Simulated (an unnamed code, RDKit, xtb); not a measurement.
**Isomers of C2H9N3Si2, a sample narrowed down**

Which of a sample of isomers of C2H9N3Si2 is the most stable in the gas at 298.15 K, and what are its properties? The sample is small against all isomers, and the most stable one of this formula need not be in it.

Plan: many cheap relaxations first (GFN2-xTB), then density-functional screening, relaxation at PBE0-D3(BJ)/def2-SVP, vibrations (at GFN2-xTB) and a final energy. The numbers are computed, not measured.

1 further run of the same task is left out (set aside as unsound or not needed).

**1. Drawing up candidates**

Isomers were taken from a list of plausible structures; this is a sample, not all of them. That gives 5 candidates.

```tsv
label	SMILES	spin
c017	N[SiH2]C#C[SiH](N)N	singlet
c673	C=C[Si]1(N)N[SiH2]N1	singlet
c734	C=CN1[SiH2]N[Si@@H]1N	singlet
c871	CN[SiH2][Si@H](N)C#N	singlet
c887	N#C[Si@H](N)CN[SiH3]	singlet
```

Candidates are built by distance geometry, with a force field where one applies, in up to four conformers (letters a to d).

**2. Search with GFN2-xTB**

All 17 starts are relaxed the same way. One of them, c017a (taken from a list of plausible isomers, embedded by distance geometry and MMFF94), in full:

start.xyz reads:

```xyz
16
c017a
C     -1.401708     0.692701     1.493428
C     -1.084843     1.442533     0.632335
N     -2.540849    -1.882071     2.029252
N      0.965077     2.228914    -1.360167
N     -1.395094     2.166467    -2.201505
Si    -1.878980    -0.511217     2.814042
Si    -0.599361     2.566469    -0.736436
H     -1.847408    -2.272242     1.415824
H     -3.275276    -1.599487     1.472673
H     -0.723846    -0.942180     3.593161
H     -2.960263     0.051625     3.678441
H     -0.755746     4.010677    -0.500064
H      0.892603     1.295450    -1.737846
H      1.579477     2.124794    -0.517503
H     -2.348037     2.545536    -2.121530
H     -0.958649     2.676329    -2.921204
```

Run with:

```
$ xtb start.xyz --gfn 2 --opt
```

Standard output, cut to the lines that bear on the results:

```text
* xtb version 6.7.1
[...]
          :  # basis functions                  49          :
[...]
          :  # electrons                        40          :
[...]
          :  Hamiltonian                  GFN2-xTB          :
[...]
          :  net charge                          0          :
          :  unpaired electrons                  0          :
[...]
   *** convergence criteria satisfied after 13 iterations ***
[...]
   *** GEOMETRY OPTIMIZATION CONVERGED AFTER 30 ITERATIONS ***
[...]
   *** convergence criteria satisfied after 3 iterations ***
[...]
         ::                     SUMMARY                     ::
         :::::::::::::::::::::::::::::::::::::::::::::::::::::
         :: total energy             -21.068244400360 Eh    ::
         :: gradient norm              0.000635589679 Eh/a0 ::
         :: HOMO-LUMO gap              4.291702646781 eV    ::
         ::.................................................::
         :: SCC energy               -21.394367362324 Eh    ::
         :: -> isotropic ES            0.063079854090 Eh    ::
         :: -> anisotropic ES          0.008057998170 Eh    ::
         :: -> anisotropic XC          0.012279930424 Eh    ::
         :: -> dispersion             -0.010579333316 Eh    ::
         :: repulsion energy           0.326122961964 Eh    ::
         :: add. restraining           0.000000000000 Eh    ::
         :: total charge              -0.000000000000 e     ::
         :::::::::::::::::::::::::::::::::::::::::::::::::::::
[...]
        20        2.0000           -0.3671837              -9.9916 (HOMO)
        21                         -0.2094665              -5.6999 (LUMO)
[...]
     #   Z          covCN         q      C6AA      α(0)
     1   6 C        1.862    -0.137    35.004     9.557
     2   6 C        1.862    -0.131    34.828     9.533
     3   7 N        2.541    -0.417    30.873     8.252
     4   7 N        2.541    -0.414    30.792     8.241
     5   7 N        2.541    -0.408    30.633     8.220
     6  14 Si       3.538     0.476    99.951    19.275
     7  14 Si       3.440     0.500   103.700    19.881
     8   1 H        0.861     0.141     1.466     1.897
     9   1 H        0.861     0.140     1.470     1.899
    10   1 H        0.918    -0.106     5.771     3.757
    11   1 H        0.918    -0.106     5.779     3.760
    12   1 H        0.916    -0.098     5.498     3.667
    13   1 H        0.861     0.147     1.418     1.866
    14   1 H        0.861     0.135     1.510     1.925
[...]
     #   Z sym  total        # sym  WBO       # sym  WBO       # sym  WBO
 ---------------------------------------------------------------------------
     1   6 C    3.942 --     2 C    2.857     6 Si   0.918
     2   6 C    3.940 --     1 C    2.857     7 Si   0.889
     3   7 N    3.171 --     6 Si   1.111     9 H    0.973     8 H    0.973
     4   7 N    3.171 --     7 Si   1.096    14 H    0.979    13 H    0.970
     5   7 N    3.177 --     7 Si   1.105    15 H    0.978    16 H    0.973
     6  14 Si   3.873 --     3 N    1.111     1 C    0.918    10 H    0.880
                            11 H    0.880
     7  14 Si   4.026 --     5 N    1.105     4 N    1.096     2 C    0.889
                            12 H    0.864
     8   1 H    0.980 --     3 N    0.973
     9   1 H    0.980 --     3 N    0.973
    10   1 H    0.987 --     6 Si   0.880
    11   1 H    0.987 --     6 Si   0.880
[...]
molecular dipole:
                 x           y           z       tot (Debye)
 q only:       -0.021       0.010      -0.276
   full:       -0.075      -0.119      -0.548       1.438
molecular quadrupole (traceless):
[...]
          | TOTAL ENERGY              -21.068244400360 Eh   |
          | GRADIENT NORM               0.000635589679 Eh/α |
          | HOMO-LUMO GAP               4.291702646781 eV   |
           -------------------------------------------------
[...]
```

**3. The minima found**

17 of the 17 relaxations converged. 17 distinct structures remain:

```tsv
label	start	SMILES after	spin	energy (kcal/mol)
c734c	drawn	[CH2][CH][N]1[SiH2][NH][SiH]1[NH2] ‡	singlet	0.0
c734a	drawn	[CH2][CH][N]1[SiH2][NH][SiH]1[NH2] ‡	singlet	0.1
c734b	drawn	[CH2][CH][N]1[SiH2][NH][SiH]1[NH2] ‡	singlet	0.3
c734d	drawn	[CH2][CH][N]1[SiH2][NH][SiH]1[NH2] ‡	singlet	0.7
c673b	drawn	[CH2][CH][Si]1([NH2])[NH][SiH2][NH]1 ‡	singlet	22.4
c673a	drawn	[CH2][CH][Si]1([NH2])[NH][SiH2][NH]1 ‡	singlet	25.6
c887d	drawn	N#C[Si@H](N)CN[SiH3]	singlet	54.8
c887c	drawn	N#C[Si@H](N)CN[SiH3]	singlet	55.2
c887a	drawn	N#C[Si@H](N)CN[SiH3]	singlet	55.3
c887b	drawn	N#C[Si@H](N)CN[SiH3]	singlet	57.3
c017a	drawn	N[SiH2]C#C[SiH](N)N	singlet	57.8
c017b	drawn	N[SiH2]C#C[SiH](N)N	singlet	58.9
c017c	drawn	N[SiH2]C#C[SiH](N)N	singlet	59.2
c871c	drawn	CN[SiH2][Si@H](N)C#N	singlet	59.8
c871a	drawn	CN[SiH2][Si@H](N)C#N	singlet	59.9
c871b	drawn	CN[SiH2][Si@H](N)C#N	singlet	60.7
c871d	drawn	CN[SiH2][Si@H](N)C#N	singlet	60.8
```

‡ marks the bonded skeleton alone, with all bonds drawn single: no Lewis structure was assigned that passes a check against the bond lengths.

**4. Screening with a density functional**

A choice of the minima (the low ones first, few conformers of a pattern, up to a cap) and the lowest that fell apart get a single point at r2SCAN-D4/def2-SVP on the tight-binding geometry, and one at HF/STO-3G for comparison. The lowest singlets are also tried as triplets at the same geometry (label ending in t). Within 30 kcal/mol but not screened, among others: c734b, c734d. The first, c734c:

input.yaml reads:

```yaml
basis:
  gaussian:
    orbitals: def2-SVP
crystal:
  periodic: [false, false, false]
  atoms:
    - {symbol: C, position_ang: [-0.035280, 0.535203, 0.915935]}
    - {symbol: C, position_ang: [0.151238, -0.263368, -0.129709]}
    - {symbol: N, position_ang: [-0.596574, -0.256751, -1.270952]}
    - {symbol: N, position_ang: [-1.887469, -0.280019, -3.191935]}
    - {symbol: "N", position_ang: [-0.512030, -2.866997, -2.444612]}
    - {symbol: Si, position_ang: [-1.952073, 0.727899, -1.774604]}
    - {symbol: Si, position_ang: [-0.458423, -1.181180, -2.753482]}
    - {symbol: H, position_ang: [0.586123, 0.470619, 1.789602]}
    - {symbol: H, position_ang: [-0.820860, 1.271284, 0.918038]}
    - {symbol: H, position_ang: [0.943055, -1.003800, -0.125207]}
    - {symbol: H, position_ang: [-3.167407, 0.535199, -0.988433]}
    - {symbol: H, position_ang: [-1.606433, 2.128355, -2.000122]}
    - {symbol: H, position_ang: [-2.366261, -0.191614, -4.068455]}
    - {symbol: H, position_ang: [0.715860, -0.920595, -3.573695]}
    - {symbol: H, position_ang: [-1.173579, -3.210065, -1.765869]}
    - {symbol: H, position_ang: [-0.430088, -3.509747, -3.213746]}
hamiltonian:
  xc: {name: r2SCAN}
  dispersion: d4
scf:
  lower_state_search: "off"
```

Run with:

```
$ dft run input.yaml --threads 4 --pin off --max-ram 7830MiB --events-out events.jsonl --progress --plain --runs-dir runs
```

Standard output, cut to the lines that bear on the results:

```text
Warning: RAYON_NUM_THREADS=4 ignored (pool sized by the plan → 4); use --threads N
Functional definition: r2SCAN
  name "r2SCAN"
[...]
1746 factors; their error is unknown
[...]
mean field -22433.05032117 eV, -824.3993936353 hartree, gradient 9.2e-6 eV, S^2 0.000000; 0 other end points of the search recorded, 0 dependent functions left out
reference -22433.05033381 eV, -824.3993941000 hartree; 35, 35 occupied and 116, 116 virtual orbitals, 1746 factors
Total energy: -22433.17168048 eV, -824.4038535077 hartree
Checks for a lower state left out: stability, starts, cluster_reference, orbital_swaps, neighbouring_geometries, increment
```

Wall time 0.89 s (4 threads of AMD EPYC 9R45 (Zen 5), shared host); peak memory 0.23 GiB.

Relative energies in kcal/mol, each column from its lowest structure that stays in one piece:

```tsv
label	SMILES	spin	GFN2-xTB	HF/STO-3G	r2SCAN-D4/def2-SVP
c673b	[CH2][CH][Si]1([NH2])[NH][SiH2][NH]1 ‡	singlet	22.4	0.0	0.0
c734a	[CH2][CH][N]1[SiH2][NH][SiH]1[NH2] ‡	singlet	0.1	0.4	4.9
c734c	[CH2][CH][N]1[SiH2][NH][SiH]1[NH2] ‡	singlet	0.0	1.0	5.6
c673a	[CH2][CH][Si]1([NH2])[NH][SiH2][NH]1 ‡	singlet	25.6	4.4	7.6
c673bt	[CH2][CH][Si]1([NH2])[NH][SiH2][NH]1 ‡	triplet	–	–	92.0
c734at	[CH2][CH][N]1[SiH2][NH][SiH]1[NH2] ‡	triplet	–	–	96.1
```

‡ marks the bonded skeleton alone, with all bonds drawn single: no Lewis structure was assigned that passes a check against the bond lengths.

Measured from c673b, GFN2-xTB misplaces c734c by 28 kcal/mol against r2SCAN-D4/def2-SVP, so minima dropped on its energies alone could hide the lowest isomer.

**5. Relaxing the best candidates**

3 candidates are relaxed at PBE0-D3(BJ)/def2-SVP (chosen among the lowest in one piece, one conformer a pattern, with other spins of them). The first, c673b:

input.yaml reads:

```yaml
crystal:
  periodic: [false, false, false]
  atoms:
    - {symbol: C, position_ang: [-1.113985, 2.065447, -0.411274]}
    - {symbol: C, position_ang: [-0.758280, 1.231783, -1.373133]}
    - {symbol: N, position_ang: [-1.305811, -1.095598, 0.343590]}
    - {symbol: "N", position_ang: [0.505952, -1.463216, -2.019405]}
    - {symbol: "N", position_ang: [-1.769241, -1.496774, -2.441169]}
    - {symbol: Si, position_ang: [-0.831750, -0.638134, -1.246648]}
    - {symbol: Si, position_ang: [-0.427762, -2.209057, -3.276651]}
    - {symbol: H, position_ang: [-1.479403, 1.705339, 0.536055]}
    - {symbol: H, position_ang: [-1.062776, 3.139166, -0.518462]}
    - {symbol: H, position_ang: [-0.402185, 1.642633, -2.309302]}
    - {symbol: H, position_ang: [-1.400576, -2.080459, 0.530691]}
    - {symbol: H, position_ang: [-0.868622, -0.633715, 1.122533]}
    - {symbol: H, position_ang: [1.498410, -1.393235, -1.896311]}
    - {symbol: H, position_ang: [-0.179557, -1.674116, -4.614106]}
    - {symbol: H, position_ang: [-0.418794, -3.668454, -3.220494]}
    - {symbol: H, position_ang: [-2.735720, -1.419230, -2.692790]}
basis:
  gaussian: {orbitals: def2-SVP}
hamiltonian: {xc: pbe0, dispersion: d3bj}
scf: {lower_state_search: off}
relax: {f_tol: 0.006}
```

Run with:

```
$ dft run input.yaml --threads 4 --pin off --max-ram 7830MiB --events-out events.jsonl --progress --plain --runs-dir runs
```

Standard output, cut to the lines that bear on the results:

```text
Warning: RAYON_NUM_THREADS=4 ignored (pool sized by the plan → 4); use --threads N
[...]
Functional definition: PBE0
  name "PBE0"
[...]
1643 factors; integrals over basis functions are off by at most 5.1e-4 eV
[...]
mean field -22424.13795005 eV, -824.0718700379 hartree, gradient 8.1e-6 eV, S^2 0.000000; 0 other end points of the search recorded, 0 dependent functions left out
[...]
reference -22424.13798457 eV, -824.0718713062 hartree; 35, 35 occupied and 116, 116 virtual orbitals, 1643 factors
relax step   1: F+E_penalty+E_count = -22424.54036596 eV  Δ(F+E_penalty+E_count) = +0.000e0 eV  max|allowed force component| = 1.214e0 eV/Å  Δτ_max = 0.0000 Å  (15 SCF iters, accepted)
[...]
relax step   7: F+E_penalty+E_count = -22424.71532293 eV  Δ(F+E_penalty+E_count) = -2.530e-3 eV  max|allowed force component| = 5.619e-2 eV/Å  Δτ_max = 0.0502 Å  (20 SCF iters, accepted)
[...]
Atom 7 at    -1.821886     1.626053     0.413226 Å, force    -0.000039     0.000027     0.000200 eV/Å
Atom 8 at    -1.187790     3.114041    -0.508493 Å, force     0.000271    -0.000059    -0.000191 eV/Å
Atom 9 at    -0.119382     1.658535    -2.159279 Å, force    -0.000489    -0.000734     0.000823 eV/Å
Atom 10 at    -1.364712    -2.007944     0.620590 Å, force     0.000310    -0.000153    -0.000040 eV/Å
Atom 11 at    -0.755920    -0.531879     1.138657 Å, force    -0.000136     0.000081    -0.000824 eV/Å
Atom 12 at     1.541861    -1.549301    -1.867038 Å, force     0.000103    -0.000038     0.000090 eV/Å
Atom 13 at    -0.280603    -1.742266    -4.694833 Å, force     0.000063    -0.000016     0.000243 eV/Å
Atom 14 at    -0.455721    -3.692805    -3.304778 Å, force     0.000036     0.000111    -0.000015 eV/Å
Atom 15 at    -2.764146    -1.292589    -2.676380 Å, force    -0.000194     0.000130    -0.000102 eV/Å
Dipole moment:     0.057720     0.038169     0.299403 e Å
Checks for a lower state left out: stability, starts, cluster_reference, orbital_swaps, neighbouring_geometries, increment
```

Run time: 34 s. Hardware: 4 threads of AMD EPYC 9R45 (Zen 5), shared host; peak memory 0.43 GiB.

Energy change by step (eV): 0.0000, -0.1587, -0.1581, -0.1661, -0.1724, -0.1713, -0.1750, -0.1764, -0.1766, -0.1769, -0.1772, -0.1773, -0.1772, -0.1773, -0.1774, -0.1774, -0.1774, -0.1775, -0.1770, -0.1776, -0.1778, -0.1778, -0.1781, -0.1782, -0.1782, -0.1782, -0.1782.

After the run. Bond lengths: C1–C2 1.339 Å, C2–Si6 1.865 Å, N3–Si6 1.719 Å, N4–Si6 1.757 Å, N5–Si6 1.749 Å, N4–Si7 1.740 Å, N5–Si7 1.745 Å, C1–H8 1.096 Å, C1–H9 1.096 Å, C2–H10 1.098 Å, N3–H11 1.013 Å, N3–H12 1.013 Å, N4–H13 1.008 Å, Si7–H14 1.499 Å, Si7–H15 1.500 Å, N5–H16 1.009 Å. Some angles: C1–C2–Si6 124.3°, C2–Si6–N3 105.8°, C2–Si6–N4 113.3°, C2–Si6–N5 117.7°, N3–Si6–N4 120.8°, N3–Si6–N5 113.3°, N4–Si6–N5 85.8°, Si6–N4–Si7 93.8°, Si6–N5–Si7 93.9°, N4–Si7–N5 86.4°.

**6. After refinement**

```tsv
label	spin	r2SCAN-D4/def2-SVP (kcal/mol)	PBE0-D3(BJ)/def2-SVP, relaxed (kcal/mol)	time
c673b	singlet	0.0	0.0	34 s
c734a	singlet	4.9	4.5	24 s
c673bt	triplet	92.0	56.7	61 s
```

c673b: Bond lengths: C1–C2 1.339 Å, C2–Si6 1.865 Å, N3–Si6 1.719 Å, N4–Si6 1.757 Å, N5–Si6 1.749 Å, N4–Si7 1.740 Å, N5–Si7 1.745 Å, C1–H8 1.096 Å, C1–H9 1.096 Å, C2–H10 1.098 Å, N3–H11 1.013 Å, N3–H12 1.013 Å, N4–H13 1.008 Å, Si7–H14 1.499 Å, Si7–H15 1.500 Å, N5–H16 1.009 Å. Some angles: C1–C2–Si6 124.3°, C2–Si6–N3 105.8°, C2–Si6–N4 113.3°, C2–Si6–N5 117.7°, N3–Si6–N4 120.8°, N3–Si6–N5 113.3°, N4–Si6–N5 85.8°, Si6–N4–Si7 93.8°, Si6–N5–Si7 93.9°, N4–Si7–N5 86.4°.

c734a: Bond lengths: C1–C2 1.342 Å, C2–N3 1.379 Å, N3–Si6 1.762 Å, N4–Si6 1.743 Å, N3–Si7 1.767 Å, N4–Si7 1.745 Å, N5–Si7 1.706 Å, C1–H8 1.095 Å, C1–H9 1.090 Å, C2–H10 1.098 Å, Si6–H11 1.495 Å, Si6–H12 1.496 Å, N4–H13 1.009 Å, Si7–H14 1.491 Å, N5–H15 1.012 Å, N5–H16 1.011 Å. Some angles: C1–C2–N3 126.7°, C2–N3–Si6 133.4°, C2–N3–Si7 132.9°, Si6–N3–Si7 93.5°, N3–Si6–N4 85.8°, Si6–N4–Si7 95.0°, N3–Si7–N4 85.6°, N3–Si7–N5 116.6°, N4–Si7–N5 118.8°, C1–C2–H10 118.9°.

c673bt: Bond lengths: C1–C2 1.445 Å, C2–Si6 1.860 Å, N3–Si6 1.711 Å, N4–Si6 1.756 Å, N5–Si6 1.752 Å, N4–Si7 1.742 Å, N5–Si7 1.741 Å, C1–H8 1.098 Å, C1–H9 1.098 Å, C2–H10 1.104 Å, N3–H11 1.011 Å, N3–H12 1.012 Å, N4–H13 1.009 Å, Si7–H14 1.499 Å, Si7–H15 1.500 Å, N5–H16 1.008 Å. Some angles: C1–C2–Si6 126.1°, C2–Si6–N3 105.0°, C2–Si6–N4 114.6°, C2–Si6–N5 116.0°, N3–Si6–N4 118.9°, N3–Si6–N5 116.6°, N4–Si6–N5 85.4°, Si6–N4–Si7 94.0°, Si6–N5–Si7 94.2°, N4–Si7–N5 86.2°.

**7. Harmonic analysis of the finalists**

The lowest few in one piece go on as finalists. In this search the thermal terms come from GFN2-xTB at its own nearest minimum. The first, c673b:

start.xyz reads:

```xyz
16
c673b
C     -1.248354     2.022072    -0.432886
C     -0.668227     1.206747    -1.322189
N     -1.154917    -1.050079     0.365392
N      0.563289    -1.449370    -2.089486
N     -1.798564    -1.450513    -2.429484
Si    -0.767957    -0.654954    -1.262320
Si    -0.467071    -2.193368    -3.277575
H     -1.821886     1.626053     0.413226
H     -1.187790     3.114041    -0.508493
H     -0.119382     1.658535    -2.159279
H     -1.364712    -2.007944     0.620590
H     -0.755920    -0.531879     1.138657
H      1.541861    -1.549301    -1.867038
H     -0.280603    -1.742266    -4.694833
H     -0.455721    -3.692805    -3.304778
H     -2.764146    -1.292589    -2.676380
```

Run with:

```
$ xtb start.xyz --gfn 2 --ohess tight
```

Standard output, cut to the lines that bear on the results:

```text
* xtb version 6.7.1
[...]
          :  # basis functions                  49          :
[...]
          :  # electrons                        40          :
[...]
          :  Hamiltonian                  GFN2-xTB          :
[...]
          :  net charge                          0          :
          :  unpaired electrons                  0          :
[...]
   *** convergence criteria satisfied after 14 iterations ***
[...]
   *** GEOMETRY OPTIMIZATION CONVERGED AFTER 19 ITERATIONS ***
[...]
   *** convergence criteria satisfied after 3 iterations ***
[...]
         ::                     SUMMARY                     ::
         :::::::::::::::::::::::::::::::::::::::::::::::::::::
         :: total energy             -21.124736841226 Eh    ::
         :: gradient norm              0.000241514987 Eh/a0 ::
         :: HOMO-LUMO gap              3.419902520125 eV    ::
         ::.................................................::
         :: SCC energy               -21.415451858931 Eh    ::
         :: -> isotropic ES            0.071756213661 Eh    ::
         :: -> anisotropic ES          0.009638677089 Eh    ::
         :: -> anisotropic XC          0.008322455089 Eh    ::
         :: -> dispersion             -0.012788291467 Eh    ::
         :: repulsion energy           0.290715017705 Eh    ::
         :: add. restraining           0.000000000000 Eh    ::
         :: total charge              -0.000000000000 e     ::
         :::::::::::::::::::::::::::::::::::::::::::::::::::::
[...]
        20        2.0000           -0.3484433              -9.4816 (HOMO)
        21                         -0.2227644              -6.0617 (LUMO)
[...]
molecular dipole:
                 x           y           z       tot (Debye)
 q only:        0.102      -0.131       0.239
   full:        0.274       0.036       0.253       0.953
molecular quadrupole (traceless):
[...]
          | TOTAL ENERGY              -21.124736841255 Eh   |
          | TOTAL ENTHALPY            -20.998327938938 Eh   |
          | TOTAL FREE ENERGY         -21.045542047811 Eh   |
          | GRADIENT NORM               0.000241739368 Eh/α |
[...]
```

**8. Zero-point energy and free-energy terms**

As xtb prints them, at 298.15 K, with its own treatment of low modes:

```tsv
label	SMILES	spin	lowest mode (cm⁻¹)	zero-point (kcal/mol)	G − E (kcal/mol)
c673b	[CH2][CH][Si]1([NH2])[NH][SiH2][NH]1 ‡	singlet	52	71.9	49.7
c734a	[CH2][CH][N]1[SiH2][NH][SiH]1[NH2] ‡	singlet	87	71.1	49.5
c673bt	[CH2][CH][Si]1([NH2])[NH][SiH2][NH]1 ‡	triplet	51	68.9	46.4
```

‡ marks the bonded skeleton alone, with all bonds drawn single: no Lewis structure was assigned that passes a check against the bond lengths.

(Continued in part 2 of 2.)
